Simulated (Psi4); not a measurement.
# BLYP/def2-TZVP (core potential) run of InHF2 (SMILES [F][InH][F])

Aim: the energy change on altering one bond length of InHF2 at BLYP/def2-TZVP (core potential), from 2 runs. 

The calculation is run with Psi4 1.11.

2 further runs of the same task are left out: 2 set aside as unsound or not needed. Runs told in other sessions of the task aren't counted.

### Step 1. The molecule

InHF2: 4 atoms, total charge 0, spin state singlet. SMILES: `[F][InH][F]`. Geometry: relaxed at PBE0-D4/def2-TZVP.

Bond lengths: F1–In2 1.935 Å, In2–F3 1.935 Å, In2–H4 1.681 Å. Angles: F1–In2–F3 106.8°, F1–In2–H4 126.6°, F3–In2–H4 126.6°.

### Step 2. Energy and gradient at BLYP/def2-TZVP (core potential)

f2hin.json reads:

```json
{
 "schema_name": "qcschema_input",
 "schema_version": 1,
 "molecule": {
  "schema_name": "qcschema_molecule",
  "schema_version": 2,
  "symbols": ["F", "In", "F", "H"],
  "geometry": [-3.20176297, -1.26384883, 0.4567468, 0.08277, 0.21505083, -0.16705179, 2.53374479, -1.89860784, 1.53294583, 0.69050593, 2.83345535, -1.86100229],
  "molecular_charge": 0,
  "molecular_multiplicity": 1,
  "fix_symmetry": "c1"
 },
 "driver": "gradient",
 "model": {
  "method": "blyp",
  "basis": "def2-TZVP"
 },
 "keywords": {
  "puream": true,
  "e_convergence": 1e-09,
  "d_convergence": 1e-08,
  "scf_type": "pk",
  "dft_radial_points": 99,
  "dft_spherical_points": 590
 }
}
```

Started as:

```sh
$ psi4 --qcschema f2hin.json -n 1 --memory 2200MB
```

stdout:

```text
[...]
    !!!  WARNING: ECP capability is in beta. Please check occupations closely.  !!!
[...]
  Running in c1 symmetry.
[...]
  Nuclear repulsion =  126.753633512997339
[...]
  Multiplicity = 1
[...]
  Nalpha       = 20
  Nbeta        = 20
[...]
    Number of basis functions: 118
[...]
   @RKS iter   1:  -390.23376049250743   -9.39872e-01   7.73765e-03 DIIS/ADIIS
[...]
   @RKS iter  12:  -390.50928411031663   -6.36646e-12   3.53304e-09 DIIS
[...]
    Orbital Energies [Eh]
    ---------------------
    Doubly Occupied:
       1A    -24.233565     2A    -24.233557     3A     -4.518344
       4A     -2.965408     5A     -2.953480     6A     -2.953190
       7A     -1.012285     8A     -1.011152     9A     -0.728048
      10A     -0.722768    11A     -0.722707    12A     -0.717685
      13A     -0.709010    14A     -0.419582    15A     -0.343969
      16A     -0.339043    17A     -0.323879    18A     -0.311418
      19A     -0.306065    20A     -0.300513
[...]
  @RKS Final Energy:  -390.50928411031663
   => Energetics <=
    Nuclear Repulsion Energy =            126.7536335129973395
    One-Electron Energy =                -867.8557648611442801
    Two-Electron Energy =                 388.6019316478159453
    DFT Exchange-Correlation Energy =     -38.0090844099856255
    Empirical Dispersion Energy =           0.0000000000000000
    VV10 Nonlocal Energy =                  0.0000000000000000
    Total Energy =                       -390.5092841103166279
[...]
 Multipole Moments:
 ------------------------------------------------------------------------------------
     Multipole            Electronic (a.u.)      Nuclear  (a.u.)        Total (a.u.)
 ------------------------------------------------------------------------------------
 L = 1.  Multiply by 2.5417464519 to convert [e a0] to [Debye]
 Dipole X            :          3.1877745           -2.9377078            0.2500667
 Dipole Y            :         13.7399586          -12.6618979            1.0780607
 Dipole Z            :         -8.8872552            8.1899711           -0.6972840
 Magnitude           :                                                    1.3080341
[...]
  -Total Gradient:
     Atom            X                  Y                   Z
    ------   -----------------  -----------------  -----------------
       1        0.014409190155     0.006730913676    -0.002901336009
       2       -0.002910029571    -0.012499183271     0.008087168743
       3       -0.010634295353     0.009497221025    -0.007596877036
       4       -0.000878600229    -0.003788088283     0.002449190867
[...]
```

The result, in JSON:

```text
{
 "driver": "gradient",
 "model": {
  "method": "blyp",
  "basis": "def2-TZVP"
 },
 "success": true,
 "return_result": [0.01440919015523065, 0.006730913676202571, -0.002901336008619134, -0.0029100295714465495, -0.012499183271295053, 0.008087168742814954, -0.010634295352909745, 0.009497221025169617, -0.007596877035944222, -0.0008786002288188356, -0.0037880882828888462, 0.0024491908670912638],
 "properties": {
  "calcinfo_nbasis": 118,
  "calcinfo_nmo": 118,
  "calcinfo_nalpha": 20,
  "calcinfo_nbeta": 20,
  "calcinfo_natom": 4,
  "nuclear_repulsion_energy": 126.75363351299734,
  "return_energy": -390.5092841103166,
  "return_gradient": [0.01440919015523065, 0.006730913676202571, -0.002901336008619134, -0.0029100295714465495, -0.012499183271295053, 0.008087168742814954, -0.010634295352909745, 0.009497221025169617, -0.007596877035944222, -0.0008786002288188356, -0.0037880882828888462, 0.0024491908670912638],
  "scf_one_electron_energy": -867.8557648611443,
  "scf_two_electron_energy": 388.60193164781595,
  "scf_xc_energy": -38.009084409985626,
  "scf_dipole_moment": [0.25006670249578944, 1.0780607158977666, -0.697284042920602],
  "scf_total_energy": -390.5092841103166,
  "scf_total_gradient": [0.01440919015523065, 0.006730913676202571, -0.002901336008619134, -0.0029100295714465495, -0.012499183271295053, 0.008087168742814954, -0.010634295352909745, 0.009497221025169617, -0.007596877035944222, -0.0008786002288188356, -0.0037880882828888462, 0.0024491908670912638],
  "scf_iterations": 12
 }
}
```

It took 33 s on 1 thread of Intel Xeon Platinum 8259CL at 2.50GHz (Skylake/Cascade Lake), shared host; peak memory 0.69 GiB.

### Step 3. The distorted shape, same level

f2hin.dat reads:

```
memory 2200 MB

molecule molecule1 {
  0 1
  F
  In 1 1.934534
  F 2 1.934562 1 106.8052
  H 2 2.522 1 126.59953 3 179.99453
  symmetry c1
}

set globals {
  puream true
  e_convergence 1e-09
  d_convergence 1e-08
  scf_type pk
  dft_radial_points 99
  dft_spherical_points 590
}

e_tot, wfn = gradient('blyp/def2-TZVP', return_wfn=True)
print_variables()
```

Started as:

```sh
$ psi4 -n 1 f2hin.dat f2hin.out
```

f2hin.out:

```text
[...]
    !!!  WARNING: ECP capability is in beta. Please check occupations closely.  !!!
[...]
  Running in c1 symmetry.
[...]
  Nuclear repulsion =  123.990778723734465
[...]
  Multiplicity = 1
[...]
  Nalpha       = 20
  Nbeta        = 20
[...]
    Number of basis functions: 118
[...]
   @RKS iter   1:  -389.93854154590099   -7.39826e-01   8.93742e-03 ADIIS/DIIS
[...]
   @RKS iter  14:  -390.45087179259787   -3.01270e-12   2.90140e-09 DIIS
[...]
    Orbital Energies [Eh]
    ---------------------
    Doubly Occupied:
       1A    -24.247623     2A    -24.247615     3A     -4.527068
       4A     -2.973224     5A     -2.962436     6A     -2.962421
       7A     -1.024389     8A     -1.023305     9A     -0.731528
      10A     -0.731281    11A     -0.730344    12A     -0.722843
      13A     -0.717912    14A     -0.414412    15A     -0.351304
      16A     -0.334628    17A     -0.331254    18A     -0.322640
      19A     -0.317361    20A     -0.281539
[...]
  @RKS Final Energy:  -390.45087179259787
   => Energetics <=
    Nuclear Repulsion Energy =            123.9907787237344650
    One-Electron Energy =                -862.0169965415431079
    Two-Electron Energy =                 385.4907244272729372
    DFT Exchange-Correlation Energy =     -37.9153784020621671
    Empirical Dispersion Energy =           0.0000000000000000
    VV10 Nonlocal Energy =                  0.0000000000000000
    Total Energy =                       -390.4508717925978658
[...]
 Multipole Moments:
 ------------------------------------------------------------------------------------
     Multipole            Electronic (a.u.)      Nuclear  (a.u.)        Total (a.u.)
 ------------------------------------------------------------------------------------
 L = 1.  Multiply by 2.5417464519 to convert [e a0] to [Debye]
 Dipole X            :         -0.0003217            0.0002696           -0.0000521
 Dipole Y            :         12.1821481          -11.3931162            0.7890319
 Dipole Z            :          9.0459399           -8.4600948            0.5858451
 Magnitude           :                                                    0.9827440
[...]
  -Total Gradient:
     Atom            X                  Y                   Z
    ------   -----------------  -----------------  -----------------
       1        0.000000596411    -0.003153962798     0.017021347656
       2       -0.000004860848    -0.047340541048    -0.035168905225
       3        0.000000596366     0.015371876828    -0.007936734025
       4        0.000003821688     0.035065628052     0.026041931034
[...]
```

Run time: 35 s. Hardware: 1 thread of Intel Xeon Platinum 8259CL at 2.50GHz (Skylake/Cascade Lake), shared host; peak memory 0.69 GiB.

### Step 4. Summary of results

Level: BLYP/def2-TZVP (core potential).

| quantity | value |
| --- | --- |
| first shape: total energy | -390.50928 Eh |
| first shape: dipole moment | 3.32 D |
| first shape: HOMO energy | -8.18 eV |
| first shape: LUMO energy | -2.82 eV |
| first shape: HOMO–LUMO gap | 5.36 eV |
| first shape: largest force on an atom | 0.831 eV/Å |
| distorted shape: total energy | -390.45087 Eh |
| distorted shape: dipole moment | 2.50 D |
| distorted shape: HOMO energy | -7.66 eV |
| distorted shape: LUMO energy | -4.84 eV |
| distorted shape: HOMO–LUMO gap | 2.82 eV |
| distorted shape: largest force on an atom | 3.033 eV/Å |
| energy change with the In2–H4 bond stretched from 1.681 to 2.522 Å | 1.589 eV |

In words: With the In2–H4 bond stretched from 1.681 to 2.522 Å the energy rises by 1.59 eV (37 kcal/mol). The first shape isn't relaxed at this level, so the change isn't measured from a minimum. The largest force (first shape) is 0.83 eV/Å: the shape isn't a stationary point for this species at this level.
